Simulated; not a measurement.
# Hf3Pb2: a trial structure relaxed, part 3 of 3

Where does this trial cell of Hf3Pb2 go when cell and atoms are let free?

DFT PBE, scalar-relativistic, plane waves, PAW.

**4. Final relaxation**

The end of the coarse run is made exact in the group found at a tolerance of 0.06 Å and reduced to its primitive cell.

Contents of input.yaml:

```yaml
crystal:
  lattice:
    - [5.3562822955, 0.0, 0.0]
    - [0.0, 5.3562822955, 0.0]
    - [0.0, 0.0, 5.3562822955]
  atoms:
    - { symbol: Hf, position: [0.0, 0.5, 0.5] }
    - { symbol: Hf, position: [0.5, 0.0, 0.5] }
    - { symbol: Hf, position: [0.5, 0.5, 0.0] }
    - { symbol: Pb, position: [0.0, 0.0, 0.0] }
    - { symbol: Pb, position: [0.5, 0.5, 0.5] }
basis:
  ecutwfc: 420
kpoints:
  mp_grid: { grid: [8, 8, 8] }
hamiltonian:
  xc: pbe
scf:
  occupations: { method: gaussian, width: 0.1 }
output:
  forces: true
  stress: true
  eigenvalues: true
  write_density: true
  write_potential: true
  elf: true
  volumetric_format: npy
relax:
  adjacent_minimum: "off"
  f_tol: 0.01
  max_steps: 80
  cell: { stress_tol: 0.05 }
```

Started as:

```sh
$ dft run input.yaml --threads 1 --pin off --max-ram 2048MiB --backend cpu --events-out ev --progress --plain --runs-dir out
```

Log, shortened:

```text
Warning: RAYON_NUM_THREADS=1 ignored (pool sized by the plan → 1); use --threads N
[...]
Pseudopotentials: kind: paw
Pseudopotential: Hf, paw, valence charge 26, recommended cutoff 420 eV (normal), Hf.paw
Pseudopotential: Pb, paw, valence charge 14, recommended cutoff 420 eV (normal), Pb.paw
Functional definition: PBE
[...]
Crystal: 5 atoms, lattice volume = 153.670 Å³
[...]
  F+E_penalty+E_count = -70970.87404400 eV   max|allowed force component| = 1.387e-28 eV/Å   (the final SCF, on the basis selected at the relaxed cell)
  cell:  # Å, volume = 153.6705 Å³
    - [5.3562822955, 0.0, 0.0]
    - [0.0, 5.3562822955, 0.0]
    - [0.0, 0.0, 5.3562822955]
  atoms:
    - { symbol: Hf, position: [0.0, 0.5, 0.5] }
    - { symbol: Hf, position: [0.5, 0.0, 0.5] }
    - { symbol: Hf, position: [0.5, 0.5, 0.0] }
    - { symbol: Pb, position: [0.0, 0.0, 0.0] }
    - { symbol: Pb, position: [0.5, 0.5, 0.5] }
```

Run time: 54 s. Hardware: 1 thread of Arm Neoverse V1, shared host; peak memory 0.56 GiB.

The steps of the relaxation:

```
step  E - E(step 1) (eV/cell)  largest force component (eV/Å)  pressure (GPa)  volume (Å³)
   1                   0.0000                          0.0000           -0.01       153.67
   2                   0.0000                          0.0000           -0.01       153.67
```

Step 1 is the start. Step 2 repeats the geometry before it on a plane-wave basis chosen anew for that cell, so its energy need not be comparable with the rows above.

|  | before | after | change |
| --- | --- | --- | --- |
| a (Å) | 5.356 | 5.356 | 0.0 % |
| b (Å) | 5.356 | 5.356 | 0.0 % |
| c (Å) | 5.356 | 5.356 | 0.0 % |
| volume (Å³/atom) | 30.73 | 30.73 | 0.0 % |
| shortest distance (Å) | 2.678 | 2.678 | 0.0 % |
| space group (0.01 Å) | Pm-3m | Pm-3m | same |

The run keeps the 48 symmetry operations of the start, so it could not have lowered the symmetry.

Density in a lattice plane of the grid's cell (edges 5.36 and 5.36 Å, at 0.500 of the third edge), which holds Hf and Pb.

Ten even steps from ' ' (0.05 e/Å³) to '@' (32.56 e/Å³):
```
                  ..--++##++--..                
                    ..::--::..                  
                                                
                                                
                                                
                                                
                                                
--::..                ......                ..::
##**--..            ....::....            ..--**
@@%%==..            ..::::::..            ..==%%
##**--..            ....::....            ..--**
--::..                ......                ..::
                                                
                                                
                                                
                                                
                                                
                    ..::--::..                  
                  ..--++##++--..                
                  ..==%%@@%%==..                
```
Columns run along the first of these edges and rows up along the second, over one cell in 24 and 20 even steps from the bottom left corner. Atoms in the plane (fractional): Hf at (0.00, 0.50), Hf at (0.50, 0.00), Pb at (0.50, 0.50).

ELF in the same plane.

Ten even steps from ' ' (0.00) to '@' (0.84):
```
--====----::....==%%@@@@@@@@@@%%==....::----====
----====--::....::++%%@@@@@@%%++::....::--====--
------====--::....::==++**++==::....::--====----
::::::--======--::::::::::::::::::--======--::::
......::--==++++====----------====++++==--::....
::::....::--++++++==============++++++--::....::
##**==--::::==++========--========++==::::--==**
@@@@%%++::::--======--::..::--======--::::++%%@@
@@@@@@##==::--====--..      ..--====--::==##@@@@
@@@@@@%%==::--====--          --====--::==%%@@@@
@@@@@@##==::--====--..      ..--====--::==##@@@@
@@@@%%++::::--======--::..::--======--::::++%%@@
##**==--::::==++========--========++==::::--==**
::::....::--++++++==============++++++--::....::
......::--==++++====----------====++++==--::....
::::::--======--::::::::::::::::::--======--::::
------====--::....::==++**++==::....::--====----
----====--::....::++%%@@@@@@%%++::....::--====--
--====----::....==%%@@@@@@@@@@%%==....::----====
----------....::++%%@@@@@@@@@@%%++::....--------
```
Columns run along the first of these edges and rows up along the second, over one cell in 24 and 20 even steps from the bottom left corner. Atoms in the plane (fractional): Hf at (0.00, 0.50), Hf at (0.50, 0.00), Pb at (0.50, 0.50).

Both are smooth fields of the valence electrons: close to the nuclei they are not physical.

Maxima of ELF outside the ion cores: 0.49 beside Pb, off the lines to its neighbours, 1.5 Å from Pb.

**5. Results**

What follows sums up all 3 parts. Changes of volume or cell count from the first structure of part 1.

```
                              quantity                                                                      value
symmetry at the end (tolerance 0.05 Å)                                                space group Pm-3m (No. 221)
                     conventional cell  a = 5.356 Å, b = 5.356 Å, c = 5.356 Å, α = 90.00°, β = 90.00°, γ = 90.00°
                                volume                                                              30.73 Å³/atom
              energy over the elements                                                              +1.21 eV/atom
                       gap on the mesh                                                               none (metal)
```

What this shows: The space group Pm-3m (No. 221) is kept, and the volume per atom grows by 111.1 % from the first guess. With a positive formation energy it can't be a ground state. No finished test with a distortion of lower symmetry is shown, so the end may be a saddle point. Spin-orbit coupling is left out for Hf, Pb.
